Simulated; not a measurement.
# 3 OCS + 3 CO in a periodic box: molecular dynamics, part 2 of 3

The plan is to see how the packed molecules move, order and perhaps react. The start is relaxed first. Runs: 110 steps of 1.5 fs under a Langevin thermostat at 1500 K; 180 steps of 1 fs under a Langevin thermostat and barostat at 1500 K and 20 GPa. The molecules were packed at random to 1.037 g/cm³.

DFT LDA, plane waves, PAW, scalar-relativistic, no spin polarisation.

## 5. The output, continued: dynamics from the start

The log, continued (excerpt; [...] marks lines left out):

```text
md step    10: t =    15.00 fs  T =  1290.4 K  F+E_penalty+E_count = -7385.04734021 eV  E_kin = 2.501987 eV  (11 SCF iters)
[...]
md step    25: t =    37.50 fs  T =  1564.6 K  F+E_penalty+E_count = -7384.86641396 eV  E_kin = 3.033638 eV  (9 SCF iters)
[...]
md step    40: t =    60.00 fs  T =  1761.9 K  F+E_penalty+E_count = -7384.73452115 eV  E_kin = 3.416139 eV  (11 SCF iters)
[...]
  atom   3  S      0.32719015     0.54447114    -0.51192585
  atom   4  O     -1.81527342     1.25396705    -1.12206239
  atom   5  C      1.88882128    -0.69597367     1.80685767
  atom   6  S      0.66421876    -0.09428199    -0.96128708
  atom   7  O      2.16762171     1.10481150     5.00750515
  atom   8  C     -2.82289749    -1.54323537    -6.61164781
[...]
--- MD trajectory: 110 steps, t = 0.0 → 165.0 fs ---
  final state: T = 1250.8 K   F+E_penalty+E_count = -7383.88722383 eV   E_kin = 2.425133 eV
```

It took 7 min on 1 thread of AMD EPYC, shared host; peak memory 0.45 GiB.

## 6. What the atoms did

The trajectory, every 6 steps (energies from step 0); msd is the mean square displacement from the start, the centre of mass held:

| time (fs) | T (K) | potential energy change (meV/atom) | msd O (Å²) | msd S (Å²) | msd C (Å²) |
| --- | --- | --- | --- | --- | --- |
| 0.0 | 1400 | 0.0 | 0.000 | 0.000 | 0.000 |
| 9.0 | 1352 | 37.9 | 0.014 | 0.009 | 0.014 |
| 18.0 | 1213 | 36.2 | 0.050 | 0.026 | 0.045 |
| 27.0 | 1222 | 43.1 | 0.101 | 0.057 | 0.066 |
| 36.0 | 1253 | 47.4 | 0.166 | 0.114 | 0.105 |
| 45.0 | 1358 | 81.2 | 0.246 | 0.205 | 0.117 |
| 54.0 | 1392 | 62.5 | 0.341 | 0.292 | 0.149 |
| 63.0 | 2095 | 53.8 | 0.474 | 0.369 | 0.202 |
| 72.0 | 2193 | 75.7 | 0.640 | 0.489 | 0.298 |
| 81.0 | 1625 | 107.7 | 0.853 | 0.633 | 0.380 |
| 90.0 | 1925 | 116.7 | 1.044 | 0.738 | 0.463 |
| 99.0 | 1780 | 139.9 | 1.257 | 0.845 | 0.597 |
| 108.0 | 1586 | 179.8 | 1.428 | 0.998 | 0.685 |
| 117.0 | 1459 | 146.0 | 1.560 | 1.133 | 0.692 |
| 126.0 | 1493 | 122.4 | 1.718 | 1.211 | 0.735 |
| 135.0 | 1411 | 147.6 | 1.924 | 1.246 | 0.734 |
| 144.0 | 1491 | 113.9 | 2.102 | 1.326 | 0.786 |
| 153.0 | 1514 | 110.3 | 2.148 | 1.347 | 0.875 |
| 162.0 | 1556 | 103.1 | 2.193 | 1.314 | 0.900 |
| 165.0 | 1251 | 115.0 | 2.226 | 1.289 | 0.928 |

time (fs), T (K) and a bar:
```
      0.0       1400 #########
      7.5       1410 #########
     15.0       1290 ######
     21.0       1044 
     28.5       1381 ########
     36.0       1253 #####
     43.5       1497 ###########
     49.5       1486 ###########
     57.0       1636 ###############
     64.5       2050 #########################
     72.0       2193 ############################
     79.5       1970 #######################
     85.5       1700 ################
     93.0       2263 ##############################
    100.5       1788 ##################
    108.0       1586 #############
    115.5       1660 ###############
    121.5       1851 ####################
    129.0       1633 ##############
    136.5       1550 ############
    144.0       1491 ###########
    150.0       1390 #########
    157.5       1180 ###
    165.0       1251 #####
```

Pair distribution over the second half of the run:

| r (Å) | g O–O | g O–C | g C–C |
| --- | --- | --- | --- |
| 0.68 | 0.00 | 0.00 | 0.00 |
| 0.84 | 0.00 | 0.00 | 0.00 |
| 1.00 | 0.00 | 3.85 | 0.00 |
| 1.16 | 0.00 | 21.40 | 0.00 |
| 1.32 | 0.00 | 1.42 | 0.00 |
| 1.48 | 0.00 | 0.00 | 0.00 |
| 1.64 | 0.00 | 0.00 | 0.00 |
| 1.80 | 0.00 | 0.00 | 0.00 |
| 1.96 | 0.00 | 0.00 | 0.00 |
| 2.12 | 0.00 | 0.00 | 0.00 |
| 2.28 | 0.62 | 0.05 | 0.11 |
| 2.44 | 2.59 | 0.10 | 0.65 |
| 2.60 | 2.80 | 0.35 | 0.46 |
| 2.76 | 1.47 | 1.10 | 0.84 |
| 2.92 | 2.12 | 1.40 | 0.37 |
| 3.08 | 1.26 | 0.95 | 0.64 |
| 3.24 | 0.42 | 1.17 | 1.36 |
| 3.40 | 0.98 | 1.39 | 1.35 |
| 3.56 | 1.19 | 1.03 | 0.95 |

First peaks of g(r) (not always the tallest), and, where a minimum follows, the mean number of second-named atoms round a first-named one up to the next minimum:

| pair | peak (Å) | height | minimum (Å) | neighbours |
| --- | --- | --- | --- | --- |
| O–O | 2.52 | 3.2 | 3.24 | 1.9 |
| O–C | 1.16 | 21.4 | 1.40 | 1.0 |
| C–C | 3.32 | 1.5 | - | - |

## 7. Frames from the trajectory

Extended XYZ, with forces in eV/Å:

```xyz
15
Lattice="7.507 0.000 0.000 0.000 7.507 0.000 0.000 0.000 7.507" Properties=species:S:1:pos:R:3:forces:R:3 pbc="T T T" time_fs=24.0 T=988 dE=0.7095
O     5.527    4.412    0.110   -1.697   -1.792    3.301
C     4.998    3.986    1.116    3.022    2.816   -5.837
S     4.310    3.606    2.393   -1.378   -1.056    2.455
O     0.060    7.836    3.438    1.867   -2.446    3.848
C     0.586    7.254    4.366   -0.723    1.417   -1.844
S     1.362    6.546    5.587   -1.311    1.089   -1.894
O     2.295    2.520    4.280   -0.829    0.219    1.073
C     2.155    2.594    5.442    1.585   -0.421   -0.166
S     2.348    2.592    7.008   -0.672    0.158   -0.776
O     7.047    3.511    4.845   -0.565    1.937   -1.272
C     6.782    4.456    4.247    0.571   -1.940    1.274
O     5.812    0.787    6.557   -0.820    0.951   -0.775
C     5.171    1.511    5.954    0.824   -0.951    0.715
O     2.632    0.161    2.509    0.916   -0.249   -1.745
C     3.097    0.013    1.475   -0.790    0.269    1.644
15
Lattice="7.507 0.000 0.000 0.000 7.507 0.000 0.000 0.000 7.507" Properties=species:S:1:pos:R:3:forces:R:3 pbc="T T T" time_fs=46.5 T=1543 dE=1.0456
O     5.752    4.437    0.372    1.621    1.359   -2.458
C     5.251    4.079    1.313   -3.444   -3.081    4.860
S     4.426    3.366    2.567    1.670    1.662   -2.483
O     0.037    7.806    3.600   -1.272    1.254   -1.078
C     0.512    7.165    4.419   -0.240    0.715   -1.283
S     1.267    6.256    5.340    1.653   -1.767    2.515
O     1.746    2.629    4.448   -0.093   -0.222   -3.608
C     2.139    2.522    5.503   -0.416    0.388    1.869
S     2.327    2.557    7.019    0.712   -0.187    1.777
O     6.897    3.493    4.969    0.118   -1.319    0.956
C     6.780    4.431    4.378   -0.371    1.312   -1.008
O     5.918    0.918    6.478    4.037   -3.836    2.619
C     5.205    1.594    6.022   -4.000    3.737   -2.690
O     2.784    0.220    2.566   -0.560    0.155    2.155
C     3.049    0.163    1.490    0.586   -0.171   -2.144
15
Lattice="7.507 0.000 0.000 0.000 7.507 0.000 0.000 0.000 7.507" Properties=species:S:1:pos:R:3:forces:R:3 pbc="T T T" time_fs=70.5 T=2213 dE=1.1767
O     5.845    4.553    0.730   -0.252    0.659   -0.414
C     5.146    4.056    1.510    2.746    1.527   -2.814
S     4.490    3.238    2.559   -2.667   -2.240    3.067
O    -0.295    7.631    3.910   -0.918    1.450   -1.306
C     0.422    6.876    4.366    1.541   -2.675    2.488
S     1.209    5.769    5.215   -0.292    1.551   -1.059
O     1.433    2.582    4.527   -0.552   -0.012   -1.277
C     1.679    2.589    5.644    2.318   -0.563    3.195
S     2.319    2.494    7.129   -1.328    0.386   -1.930
O     6.533    3.415    5.077    0.292    0.937   -0.366
C     6.701    4.146    4.223   -0.363   -0.307    0.188
O     5.955    1.131    6.363   -1.610    0.992   -1.226
C     5.182    1.670    5.704    1.132   -1.620    1.417
O     2.808    0.479    2.529    0.420   -1.146   -3.716
C     2.955    0.148    1.420   -0.467    1.062    3.751
15
Lattice="7.507 0.000 0.000 0.000 7.507 0.000 0.000 0.000 7.507" Properties=species:S:1:pos:R:3:forces:R:3 pbc="T T T" time_fs=94.5 T=2168 dE=1.7363
O     5.909    4.913    1.030    1.417    0.516   -0.826
C     5.452    4.067    1.639   -3.943   -1.771    2.416
S     4.387    3.167    2.542    1.926    1.107   -2.095
O    -0.398    7.488    4.256    0.705   -1.413   -0.769
C     0.290    6.543    4.421   -3.262    4.888   -0.464
S     1.183    5.482    4.930    2.979   -3.363    1.056
O     1.209    2.387    4.645    0.692   -0.143    4.294
C     1.540    2.441    5.813   -0.170    0.109   -4.721
S     2.279    2.634    7.162   -0.345   -0.070    0.410
O     6.174    3.574    5.100    1.429    1.286   -4.810
C     6.533    3.723    3.978   -1.091   -0.424    4.921
O     6.066    1.394    6.124   -1.963   -0.430   -0.423
C     5.032    1.378    5.636    1.659   -0.130    0.947
O     2.462    0.739    2.508   -0.100    0.386    1.027
C     2.530    0.252    1.504    0.069   -0.547   -0.963
15
Lattice="7.507 0.000 0.000 0.000 7.507 0.000 0.000 0.000 7.507" Properties=species:S:1:pos:R:3:forces:R:3 pbc="T T T" time_fs=118.5 T=1662 dE=2.0527
O     6.029    4.884    1.159   -2.325   -2.836    2.543
C     5.323    4.134    1.796    2.906    3.759   -3.668
S     4.323    3.229    2.509   -1.869   -1.119    0.006
O    -0.495    7.479    4.396    0.010   -0.707   -0.201
C     0.120    6.537    4.642    3.143   -3.093   -0.496
S     1.159    5.233    4.760   -2.302    3.385    0.021
O     0.881    2.064    4.824    2.441    1.621    3.364
C     1.475    2.451    5.807   -1.975   -1.530   -2.687
S     2.188    2.867    7.137   -0.191   -0.040   -0.626
O     5.965    3.803    4.970   -2.745    1.174    7.028
C     6.324    3.658    3.963    3.609   -0.762   -6.158
O     5.965    1.429    5.775    3.148    1.113    0.795
C     4.898    1.179    5.785   -3.850   -0.865    0.045
O     2.227    0.924    2.437   -0.829   -1.917   -3.773
C     1.992    0.414    1.410    0.829    1.817    3.806
15
Lattice="7.507 0.000 0.000 0.000 7.507 0.000 0.000 0.000 7.507" Properties=species:S:1:pos:R:3:forces:R:3 pbc="T T T" time_fs=141.0 T=1398 dE=1.8756
O     5.987    5.088    1.440    3.137    3.148   -1.843
C     5.297    4.229    1.606   -4.668   -4.051    3.554
S     4.266    3.252    2.421    1.216    0.872   -2.107
O    -0.500    7.228    4.444   -1.622    1.994   -0.227
C     0.305    6.475    4.720   -0.295   -0.404   -0.879
S     1.184    5.257    4.835    2.677   -1.391    0.595
O     0.811    1.841    5.022    0.903    0.732   -0.278
C     1.457    2.498    5.732    0.060    0.060    2.592
S     2.132    3.239    7.007   -0.496   -1.088   -2.002
O     5.984    4.237    5.013    1.385   -1.730   -3.668
C     6.460    3.811    4.023   -1.718    1.680    3.928
O     5.793    1.551    5.528   -3.398   -1.401    0.792
C     4.775    1.021    5.680    2.862    1.631   -0.460
O     1.944    1.159    2.371    0.257    0.779    1.655
C     1.798    0.679    1.378   -0.298   -0.830   -1.652
15
Lattice="7.507 0.000 0.000 0.000 7.507 0.000 0.000 0.000 7.507" Properties=species:S:1:pos:R:3:forces:R:3 pbc="T T T" time_fs=165.0 T=1251 dE=1.7246
O     5.808    5.230    1.484   -3.153   -3.660    0.779
C     5.043    4.321    1.759    2.915    3.238   -0.264
S     4.123    3.177    2.300    0.327    0.544   -0.512
O    -0.462    7.156    4.622   -1.815    1.254   -1.122
C     0.301    6.317    4.522    1.889   -0.696    1.807
S     1.373    5.267    4.970    0.664   -0.094   -0.961
O     0.901    1.751    5.061    2.168    1.105    5.008
C     1.442    2.207    6.071   -2.823   -1.543   -6.612
S     2.164    3.216    6.958    0.857    0.457    1.756
O     5.972    4.431    4.996   -1.109    0.357    0.914
C     6.633    3.896    4.266    0.376   -0.848   -0.958
O     5.364    1.525    5.512    3.793    2.982    0.651
C     4.504    0.867    5.386   -3.949   -2.853   -0.566
O     1.802    1.396    2.400    0.261   -0.786   -1.566
C     2.001    0.914    1.382   -0.401    0.544    1.646
```

On run 1: Against a set 1500 K the second half averages 1606 K, going from 1601 to 1251 K over that half. Over the second half O atoms stand 1.3 Å (root mean square) from where they began, and the farthest move is 2.0 Å.

## 8. Run 2

180 steps of 1 fs under a Langevin thermostat and barostat at 1500 K and 20 GPa, starting from the last frame of an earlier run, with new velocities.

File input.yaml:

```yaml
crystal:
  lattice:
    - [7.506661, 0.0, 0.0]
    - [0.0, 7.506661, 0.0]
    - [0.0, 0.0, 7.506661]
  atoms:
    - { symbol: O, position: [0.773685, 0.69671353, 0.19773043] }
    - { symbol: C, position: [0.67173481, 0.57556808, 0.23427977] }
    - { symbol: S, position: [0.54926017, 0.42316864, 0.30632828] }
    - { symbol: O, position: [-0.06154333, 0.95330828, 0.6156703] }
    - { symbol: C, position: [0.04010014, 0.84148045, 0.60239484] }
    - { symbol: S, position: [0.18288597, 0.70158617, 0.66212789] }
    - { symbol: O, position: [0.11998354, 0.23329338, 0.67423333] }
    - { symbol: C, position: [0.19211322, 0.29394564, 0.80879093] }
    - { symbol: S, position: [0.28830306, 0.42836804, 0.92686649] }
    - { symbol: O, position: [0.79550385, 0.5902836, 0.66553589] }
    - { symbol: C, position: [0.88362387, 0.51905543, 0.56824045] }
    - { symbol: O, position: [0.71455734, 0.20314904, 0.73429453] }
    - { symbol: C, position: [0.60002367, 0.11555552, 0.71754027] }
    - { symbol: O, position: [0.24005981, 0.18596438, 0.31970901] }
    - { symbol: C, position: [0.26658982, 0.12170755, 0.1841036] }
basis:
  ecutwfc: 420.0
kpoints:
  mp_grid: { grid: [1, 1, 1] }
hamiltonian:
  xc: lda
scf:
  occupations: { method: fermi_dirac, width: 0.02 }
  lower_state_search: "off"
md:
  timestep: 1
  n_steps: 180
  ensemble: npt_langevin
  temperature: 1500.0
  initial_velocities: maxwell_boltzmann
  seed: 445825
  friction: 0.05
  pressure: 20.0
  fix_cell: [shape]
```

On the command line:

```
dft run input.yaml --threads 1 --pin off --max-ram 3072MiB --backend cpu --events-out ev --progress --plain --runs-dir out
```

Log (excerpt; [...] marks lines left out):

```text
Warning: md: disabling space-group detection — thermal motion breaks the input geometry's symmetry, so no spatial operation reduces the k-mesh or symmetrises the density; time reversal is kept, so that k and −k are solved as one point where they differ and the mesh holds both, and exact [...]
Warning: RAYON_NUM_THREADS=1 ignored (pool sized by the plan → 1); use --threads N
[...]
[... 3 set-up lines as earlier in the session ...]
[...]
md step    16: t =    16.00 fs  T =  1776.1 K  F+E_penalty+E_count = -7384.10401327 eV  E_kin = 3.443730 eV  conserved = -7329.15209298 eV  P_inst = 3.2322 GPa  V = 390.6784 Å³  selection 1  (8 SCF iters)
md step    17: t =    17.00 fs  T =  1739.1 K  F+E_penalty+E_count = -7383.99785103 eV  E_kin = 3.371972 eV  conserved = -7329.15082136 eV  P_inst = 4.3854 GPa  V = 387.2584 Å³  selection 1  (8 SCF iters)
md step    18: t =    18.00 fs  T =  1852.3 K  F+E_penalty+E_count = -7383.75717680 eV  E_kin = 3.591346 eV  conserved = -7329.13410046 eV  P_inst = 5.5418 GPa  V = 383.7186 Å³  selection 2  (13 SCF iters)
```

## 9. The log goes on: dynamics from the last frame of the run before

The log, continued (excerpt; [...] marks lines left out):

```text
md step    19: t =    19.00 fs  T =  1960.3 K  F+E_penalty+E_count = -7383.52968607 eV  E_kin = 3.800904 eV  conserved = -7329.12598298 eV  P_inst = 6.3202 GPa  V = 380.1137 Å³  selection 2  (11 SCF iters)
[...]
md step    31: t =    31.00 fs  T =  2097.2 K  F+E_penalty+E_count = -7383.46461051 eV  E_kin = 4.066271 eV  conserved = -7329.16214445 eV  P_inst = 7.3811 GPa  V = 334.6254 Å³  selection 3  (8 SCF iters)
[...]
  conserved energy: peak-to-peak 4.174e-2 eV (2.783e-3 eV/atom) at the most on one of 10 selections of grids, which stood over 17.0 fs
  cell: V = 183.3190 Å³ at the end; means of 181 rows, the approach among them: V = 247.6696 Å³, P_inst = 13.4424 GPa
  mean static stress (GPa): xx 10.3109  yy 14.6422  zz 11.0299  yz -1.1658  xz 2.0664  xy 1.2937
  the result is of one more SCF, on plane waves selected at the last cell: its energy does not rank with the rows'
```

Run time: 7 min. Hardware: 1 thread of AMD EPYC, shared host; peak memory 0.48 GiB.

(Continued in part 3 of 3.)
